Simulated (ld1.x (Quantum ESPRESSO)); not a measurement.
# Pseudopotential generation for europium: PAW, PBEsol, part 2 of 2

Do these settings give a usable potential? It is generated, then checked for transferability, scattering, ghosts and hardness.

ld1.x (Quantum ESPRESSO) 7.5; PBEsol, scalar-relativistic. Earlier steps stand in the parts before.

**3. Transferability test**

File Eu.test.in:

```
 &input
   title='Eu', zed=63., rel=1, dft='PBESOL', iswitch=2,
   config='[Xe] 4f7 5d0 6s2 6p0'
 /
 &test
   file_pseudo='Eu.UPF', nconf=8,
   configts(1)='4f7 5s2 5p6 5d0 6s2 6p0',
   configts(2)='4f7 5s2 5p6 5d0 6s1 6p0',
   configts(3)='4f7 5s2 5p6 5d0 6s0 6p0',
   configts(4)='4f6 5s2 5p6 5d0 6s0 6p0',
   configts(5)='4f5 5s2 5p6 5d0 6s0 6p0',
   configts(6)='4f6 5s2 5p6 5d1 6s2 6p0',
   configts(7)='4f7 5s2 5p6 5d0 6s1.5 6p0',
   configts(8)='4f6 5s2 5p6 5d1 6s1 6p0'
 /
```

Launch:

```sh
$ ld1.x < Eu.test.in > Eu.test.out
```

Eu.test.out, the pseudopotential blocks, each with the warnings that came before it:

```text
     ---------------------- Testing the pseudopotential ----------------------

     Eu
     scalar relativistic calculation

     atomic number is 63.00   valence charge is 17.00
     dft =SLA  PW   PSX  PSC   lsd =0 sic =0 latt =0  beta=0.20 tr2=1.0E-14
     mesh =1261 r(mesh) = 100.16965 xmin = -7.00 dx = 0.01250

     n l     nl             e AE (Ry)        e PS (Ry)    De AE-PS (Ry)
     4 3     4F   1( 7.00)       -0.20258       -0.20257       -0.00001
     1 0     5S   1( 2.00)       -3.28520       -3.28530        0.00010
     2 1     5P   1( 6.00)       -1.74866       -1.74875        0.00009
     3 2     5D   1( 0.00)       -0.11575       -0.11580        0.00005
     2 0     6S   1( 2.00)       -0.26760       -0.26763        0.00003
     3 1     6P   1( 0.00)       -0.08668       -0.08670        0.00003

     eps = 6.0E-15  iter =  9

     Etot =  -21680.610364 Ry,  -10840.305182 Ha, -294979.731335 eV
     Etotps =  -634.455313 Ry,    -317.227656 Ha,   -8632.204288 eV

     Ekin =     370.223330 Ry,     185.111665 Ha,    5037.145011 eV
     Encl =    -705.560930 Ry,    -352.780465 Ha,   -9599.645488 eV
     Ehrt =     177.325667 Ry,      88.662833 Ha,    2412.638608 eV
     Ecxc =    -476.443380 Ry,    -238.221690 Ha,   -6482.342420 eV
     (Ecc =     -30.734537 Ry,     -15.367269 Ha,    -418.164683 eV)

     ---------------------- End of pseudopotential test ----------------------

     ---------------------- Testing the pseudopotential ----------------------

     Eu
     [...]
     n l     nl             e AE (Ry)        e PS (Ry)    De AE-PS (Ry)
     4 3     4F   1( 7.00)       -0.65801       -0.65777       -0.00023
     1 0     5S   1( 2.00)       -3.74567       -3.74594        0.00027
     2 1     5P   1( 6.00)       -2.20792       -2.20815        0.00024
     3 2     5D   1( 0.00)       -0.52492       -0.52502        0.00010
     2 0     6S   1( 1.00)       -0.62627       -0.62630        0.00003
     3 1     6P   1( 0.00)       -0.38991       -0.38924       -0.00067

     eps = 3.2E-15  iter = 12

     Etot =  -21680.166761 Ry,  -10840.083381 Ha, -294973.695806 eV
     Etotps =  -634.011532 Ry,    -317.005766 Ha,   -8626.166339 eV
     dEtot_ae =       0.443603 Ry
     dEtot_ps =       0.443781 Ry,   Delta E=      -0.000178 Ry

     [...]
     ---------------------- End of pseudopotential test ----------------------

     ---------------------- Testing the pseudopotential ----------------------

     Eu
     [...]
     n l     nl             e AE (Ry)        e PS (Ry)    De AE-PS (Ry)
     4 3     4F   1( 7.00)       -1.18888       -1.19021        0.00133
     1 0     5S   1( 2.00)       -4.28282       -4.28449        0.00167
     2 1     5P   1( 6.00)       -2.74066       -2.74205        0.00140
     3 2     5D   1( 0.00)       -0.99657       -0.99745        0.00088
     2 0     6S   1( 0.00)       -1.01370       -1.01398        0.00028
     3 1     6P   1( 0.00)       -0.71589       -0.71079       -0.00509  !

     eps = 2.0E-15  iter = 11

     Etot =  -21679.348672 Ry,  -10839.674336 Ha, -294962.565144 eV
     Etotps =  -633.193058 Ry,    -316.596529 Ha,   -8615.030433 eV
     dEtot_ae =       1.261692 Ry
     dEtot_ps =       1.262255 Ry,   Delta E=      -0.000563 Ry

     [...]
     ---------------------- End of pseudopotential test ----------------------

     Warning: n=2, l=1 expected 0 nodes, found 2
     ---------------------- Testing the pseudopotential ----------------------

     Eu
     [...]
     n l     nl             e AE (Ry)        e PS (Ry)    De AE-PS (Ry)
     4 3     4F   1( 6.00)       -2.43627       -2.51888        0.08260  !
     1 0     5S   1( 2.00)       -5.36051       -5.39730        0.03680  !
     2 1     5P   1( 6.00)       -3.74583       -3.76992        0.02409  !
     3 2     5D   1( 0.00)       -1.80325       -1.82837        0.02513  !
     2 0     6S   1( 0.00)       -1.62093       -1.62886        0.00793  !
     3 1     6P   1( 0.00)       -1.23618       -1.22625       -0.00993  !

     eps = 3.8E-15  iter = 18

     Etot =  -21677.552238 Ry,  -10838.776119 Ha, -294938.123406 eV
     Etotps =  -631.361102 Ry,    -315.680551 Ha,   -8590.105406 eV
     dEtot_ae =       3.058126 Ry
     dEtot_ps =       3.094211 Ry,   Delta E=      -0.036084 Ry

     [...]
     ---------------------- End of pseudopotential test ----------------------

     BEWARE! Errors in PS-KS equations
     Warning: n=1, l=0 expected 0 nodes, found 1
     Warning: n=2, l=0 expected 1 nodes, found 4
     Warning: n=3, l=1 expected 1 nodes, found 5
     ---------------------- Testing the pseudopotential ----------------------

     Eu
     [...]
     n l     nl             e AE (Ry)        e PS (Ry)    De AE-PS (Ry)
     4 3     4F   1( 5.00)       -3.88256       -5.59921        1.71665  !
     1 0     5S   1( 2.00)       -6.55418       -8.19990        1.64572  !
     2 1     5P   1( 6.00)       -4.85732       -4.85732        0.00000
     3 2     5D   1( 0.00)       -2.72439       -2.72439        0.00000
     2 0     6S   1( 0.00)       -2.30609       -2.30609        0.00000
     3 1     6P   1( 0.00)       -1.84126       -1.84126        0.00000

     eps = 1.9E-26  iter =  6

     Etot =  -21674.404372 Ry,  -10837.202186 Ha, -294895.294516 eV
     Etotps =  -515.355924 Ry,    -257.677962 Ha,   -7011.774547 eV
     dEtot_ae =       6.205992 Ry
     dEtot_ps =     119.099389 Ry,   Delta E=    -112.893398 Ry

     [...]
     ---------------------- End of pseudopotential test ----------------------

     ---------------------- Testing the pseudopotential ----------------------

     Eu
     [...]
     n l     nl             e AE (Ry)        e PS (Ry)    De AE-PS (Ry)
     4 3     4F   1( 6.00)       -0.61735       -0.66454        0.04719  !
     1 0     5S   1( 2.00)       -3.54614       -3.56025        0.01412  !
     2 1     5P   1( 6.00)       -1.95827       -1.96529        0.00702  !
     3 2     5D   1( 1.00)       -0.19552       -0.20548        0.00996  !
     2 0     6S   1( 2.00)       -0.30007       -0.29860       -0.00147
     3 1     6P   1( 0.00)       -0.09677       -0.12581        0.02903  !

     eps = 6.1E-15  iter = 16

     Etot =  -21680.359526 Ry,  -10840.179763 Ha, -294976.318511 eV
     Etotps =  -634.191070 Ry,    -317.095535 Ha,   -8628.609085 eV
     dEtot_ae =       0.250838 Ry
     dEtot_ps =       0.264243 Ry,   Delta E=      -0.013405 Ry

     [...]
     ---------------------- End of pseudopotential test ----------------------

     ---------------------- Testing the pseudopotential ----------------------

     Eu
     [...]
     n l     nl             e AE (Ry)        e PS (Ry)    De AE-PS (Ry)
     4 3     4F   1( 7.00)       -0.41971       -0.41946       -0.00025
     1 0     5S   1( 2.00)       -3.50467       -3.50476        0.00009
     2 1     5P   1( 6.00)       -1.96778       -1.96787        0.00008
     3 2     5D   1( 0.00)       -0.31120       -0.31123        0.00003
     2 0     6S   1( 1.50)       -0.44219       -0.44221        0.00002
     3 1     6P   1( 0.00)       -0.23297       -0.23285       -0.00013

     eps = 2.7E-15  iter = 13

     Etot =  -21680.433479 Ry,  -10840.216739 Ha, -294977.324687 eV
     Etotps =  -634.278352 Ry,    -317.139176 Ha,   -8629.796606 eV
     dEtot_ae =       0.176885 Ry
     dEtot_ps =       0.176961 Ry,   Delta E=      -0.000076 Ry

     [...]
     ---------------------- End of pseudopotential test ----------------------

     ---------------------- Testing the pseudopotential ----------------------

     Eu
     [...]
     n l     nl             e AE (Ry)        e PS (Ry)    De AE-PS (Ry)
     4 3     4F   1( 6.00)       -1.07952       -1.12845        0.04893  !
     1 0     5S   1( 2.00)       -4.00881       -4.02454        0.01573  !
     2 1     5P   1( 6.00)       -2.42019       -2.42879        0.00860  !
     3 2     5D   1( 1.00)       -0.62397       -0.63792        0.01395  !
     2 0     6S   1( 1.00)       -0.67389       -0.67301       -0.00088
     3 1     6P   1( 0.00)       -0.41652       -0.48230        0.06578  !

     eps = 4.0E-15  iter = 19

     Etot =  -21679.876025 Ry,  -10839.938012 Ha, -294969.740138 eV
     Etotps =  -633.708818 Ry,    -316.854409 Ha,   -8622.047708 eV
     dEtot_ae =       0.734339 Ry
     dEtot_ps =       0.746495 Ry,   Delta E=      -0.012155 Ry

     [...]
     ---------------------- End of pseudopotential test ----------------------
```

1 test gave no usable energy difference (4f5 5s2 5p6 5d0 6s0 6p0).

Excitation and ionisation energies from 4f7 5s2 5p6 5d0 6s2 6p0, with the error of the potential. A star marks tests that logged a warning.

```csv
valence configuration,charge,ΔE all-electron (eV),error AE − PS (meV)
4f7 5s2 5p6 5d0 6s1 6p0,+1,6.036,-2.4
4f7 5s2 5p6 5d0 6s0 6p0,+2,17.166,-7.7
4f6 5s2 5p6 5d0 6s0 6p0 *,+3,41.608,-491
4f6 5s2 5p6 5d1 6s2 6p0,0,3.413,-182
4f7 5s2 5p6 5d0 6s1.5 6p0,+0.5,2.407,-1.0
4f6 5s2 5p6 5d1 6s1 6p0,+1,9.991,-165
```

**4. Scattering by logarithmic derivatives**

Taken from the files of the generation run. The phase is arctan(r·u′/u) with u = r·R, unwrapped, with energies in Ry. A pole is an energy at which the radial function vanishes at the test radius. The pseudo phase is shifted by a multiple of π to meet the all-electron one at the reference energy. Levels narrower than the energy grid can be missing from the poles. Left out: s, p, where the overlap operator is not positive , so their phases aren't trusted. The last column is the largest difference on the grid between −1 and +1 Ry.

| channel | radius (bohr) | reference (Ry) | poles AE | poles PS | window around the reference with phases within 0.05 rad (Ry) | largest difference near zero (rad) |
| --- | --- | --- | --- | --- | --- | --- |
| d | 3.01 | -0.12 | 0.68 | 0.67, 4.48 | below 4.3 | 0.003 |
| f | 3.01 | -0.20 | -0.17, 3.37 | -0.17, 3.37 | the whole range | 0.000 |

Phases (rad) along the scan:

| E (Ry) | d AE | d PS | f AE | f PS |
| --- | --- | --- | --- | --- |
| -5.00 | 1.419 | 1.419 | 1.431 | 1.431 |
| -4.48 | 1.411 | 1.410 | 1.424 | 1.424 |
| -3.96 | 1.400 | 1.399 | 1.416 | 1.416 |
| -3.44 | 1.386 | 1.385 | 1.406 | 1.406 |
| -2.92 | 1.369 | 1.368 | 1.395 | 1.395 |
| -2.40 | 1.345 | 1.344 | 1.380 | 1.380 |
| -1.88 | 1.310 | 1.308 | 1.362 | 1.362 |
| -1.36 | 1.249 | 1.248 | 1.335 | 1.335 |
| -0.84 | 1.111 | 1.109 | 1.293 | 1.293 |
| -0.32 | 0.431 | 0.430 | 1.096 | 1.095 |
| 0.20 | -1.290 | -1.291 | -1.894 | -1.894 |
| 0.72 | -1.585 | -1.588 | -2.071 | -2.071 |
| 1.24 | -1.710 | -1.714 | -2.559 | -2.558 |
| 1.76 | -1.831 | -1.838 | -3.885 | -3.885 |
| 2.28 | -2.050 | -2.061 | -4.437 | -4.437 |
| 2.80 | -2.809 | -2.822 | -4.613 | -4.613 |
| 3.32 | -4.078 | -4.079 | -4.706 | -4.706 |
| 3.84 | -4.434 | -4.448 | -4.775 | -4.775 |
| 4.36 | -4.562 | -4.633 | -4.848 | -4.848 |
| 4.88 | -4.630 | -7.655 | -4.957 | -4.957 |

**5. Plane-wave convergence, by spherical Bessel functions**

This step uses the generator's waves and projectors in a separate script. Basis: spherical Bessel functions vanishing at 20 bohr, q² up to the cutoff; potential fixed at the reference.

No cutoffs are read. The overlap operator is not positive in s, p (lowest eigenvalue -0.899), so the test is not defined there. The ghost test is not conclusive.

**6. Summary of results**

What follows sums up all 2 parts.

```
                                                quantity                                                                                    value
                                                 cutoffs                                                                           not determined
                                            bound ghosts                                                                           not determined
                            largest test error (AE − PS)  -491 meV, for 4f6 5s2 5p6 5d0 6s0 6p0 (one of 2 tests with a warning) (1 test unsolved)
largest phase difference near zero energy, channels read                                                                                0.003 rad
         lowest eigenvalue of the overlap (Bessel basis)                                                                               -0.899 (p)
               density cutoff estimated by the generator                                                                                  1210 Ry
```

**Reading.** The overlap operator is not positive definite in s, p, so a plane-wave run would break down once the basis is large enough. The worst unpolarised test, 4f6 5s2 5p6 5d0 6s0 6p0, is off by 491 meV on 41.6 eV; by total energies transferability rates as poor. Of the tests 1 gave no usable energy difference, which is a warning in itself. No cutoffs are read. Ghosts could not be judged. Near zero energy the phases of the channels with partial waves that could be evaluated agree within 0.003 rad.

Run time: the run behind this took 3.9 s of wall time on one thread of Arm Neoverse N1. The machine was shared with other jobs.
